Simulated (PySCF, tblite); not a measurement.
# CH₈B₂Cl₂N₂: geometry, infrared bands and NMR shifts

What infrared bands and NMR shifts should CH₈B₂Cl₂N₂ (`CN[B@@H-]([NH3+])B(Cl)Cl`) show?

Programs: tblite 0.8.0 and PySCF 2.14.0, with density-fitted response routines of our own. Each step states its level of theory. These are calculated values for one molecule in the gas phase, unless marked as measured. Atoms count from 0, in the outputs and in this text.

## 1. Starting geometry

15 atoms, charge 0, multiplicity 1; geometry from: force field or distance geometry start.

Bonds of the start (Å): C0–N1 1.43, N1–B2 1.51, B2–N3 1.53, B2–B4 1.66, B4–Cl5 1.82, B4–Cl6 1.86, C0–H7 1.11, C0–H8 1.12, C0–H9 1.12, N1–H10 1.02, B2–H11 1.20, N3–H12 1.05, N3–H13 1.04, N3–H14 1.05.

## 2. Relaxing the molecule with GFN2-xTB

Job settings and geometry (Å):

```
{"job": {"kind": "relax", "xc": "GFN2-xTB", "basis": "xTB"}, "charge": 0, "multiplicity": 1}
C     -1.055500    -1.395800    -0.332600
N     -0.208900    -0.518700    -1.081200
B      0.469000     0.572900    -0.278700
N     -0.487700     1.395900     0.580800
B      1.797700     0.032800     0.565200
Cl     1.711300    -0.774700     2.196500
Cl     3.341000    -0.204800    -0.442100
H     -1.733000    -0.879200     0.382800
H     -0.447700    -2.147300     0.229600
H     -1.650400    -1.988700    -1.076500
H     -0.537400    -0.261400    -2.013400
H      0.885600     1.348600    -1.093500
H     -0.048000     2.337900     0.725800
H     -1.396400     1.519300     0.081800
H     -0.644000     0.971200     1.533400
```

On the command line:

```
OMP_NUM_THREADS=1 python probes_run.py task.json out
```

This one command runs all jobs of the session in turn.

**Question.** This job is followed by: GFN2-xTB harmonic vibrations, gas phase; GIAO PBE0/pcSseg-1 NMR shielding, non-relativistic, gas phase. What will the session give for the following? strongest single infrared mode (GFN2-xTB); zero-point energy (GFN2-xTB); 13C shifts against TMS (PBE0/pcSseg-1); 1H shifts against TMS (PBE0/pcSseg-1, means over atoms taken as alike); 15N shifts against NH3 (PBE0/pcSseg-1); 11B shifts against BF3·OEt2 (PBE0/pcSseg-1); 35Cl shifts against HCl (PBE0/pcSseg-1, means over atoms taken as alike).

The runs gave:

| quantity | value |
| --- | --- |
| strongest single infrared mode (GFN2-xTB) | 1111 cm⁻¹, 153 km/mol |
| zero-point energy (GFN2-xTB) | 68.0 kcal/mol |
| 13C shifts against TMS (PBE0/pcSseg-1) | 40.4 ppm |
| 1H shifts against TMS (PBE0/pcSseg-1, means over atoms taken as alike) | 3.70, 2.80, 1.91, 0.82 ppm |
| 15N shifts against NH3 (PBE0/pcSseg-1) | 57.4, 52.8 ppm |
| 11B shifts against BF3·OEt2 (PBE0/pcSseg-1) | 79.5, 2.7 ppm |
| 35Cl shifts against HCl (PBE0/pcSseg-1, means over atoms taken as alike) | 330 ppm |

What this shows: Over 105 steps the energy fell by 0.985 eV; of the close pairs, B2–N3 changed most, 1.527 to 1.933 Å. The lowest mode is imaginary (32i cm⁻¹), so the xTB geometry is not a minimum. The strongest single mode, at 1111 cm⁻¹, has its largest shares on H14, H12, H7 and H13 (the list is cut at 4 atoms). Unscaled tight-binding wavenumbers are off by several per cent, some by more. Its intensities can rank the bands wrongly. At PBE0/pcSseg-1: The largest span, 643 ppm, is at Cl5, Cl6, where the paramagnetic term is -529 ppm.

Wall time with 15 atoms in the input: PBE0/pcSseg-1 NMR shielding in PySCF, 22 s, on one thread of Arm Neoverse V2. The hosts were shared with other jobs, which can slow a run.
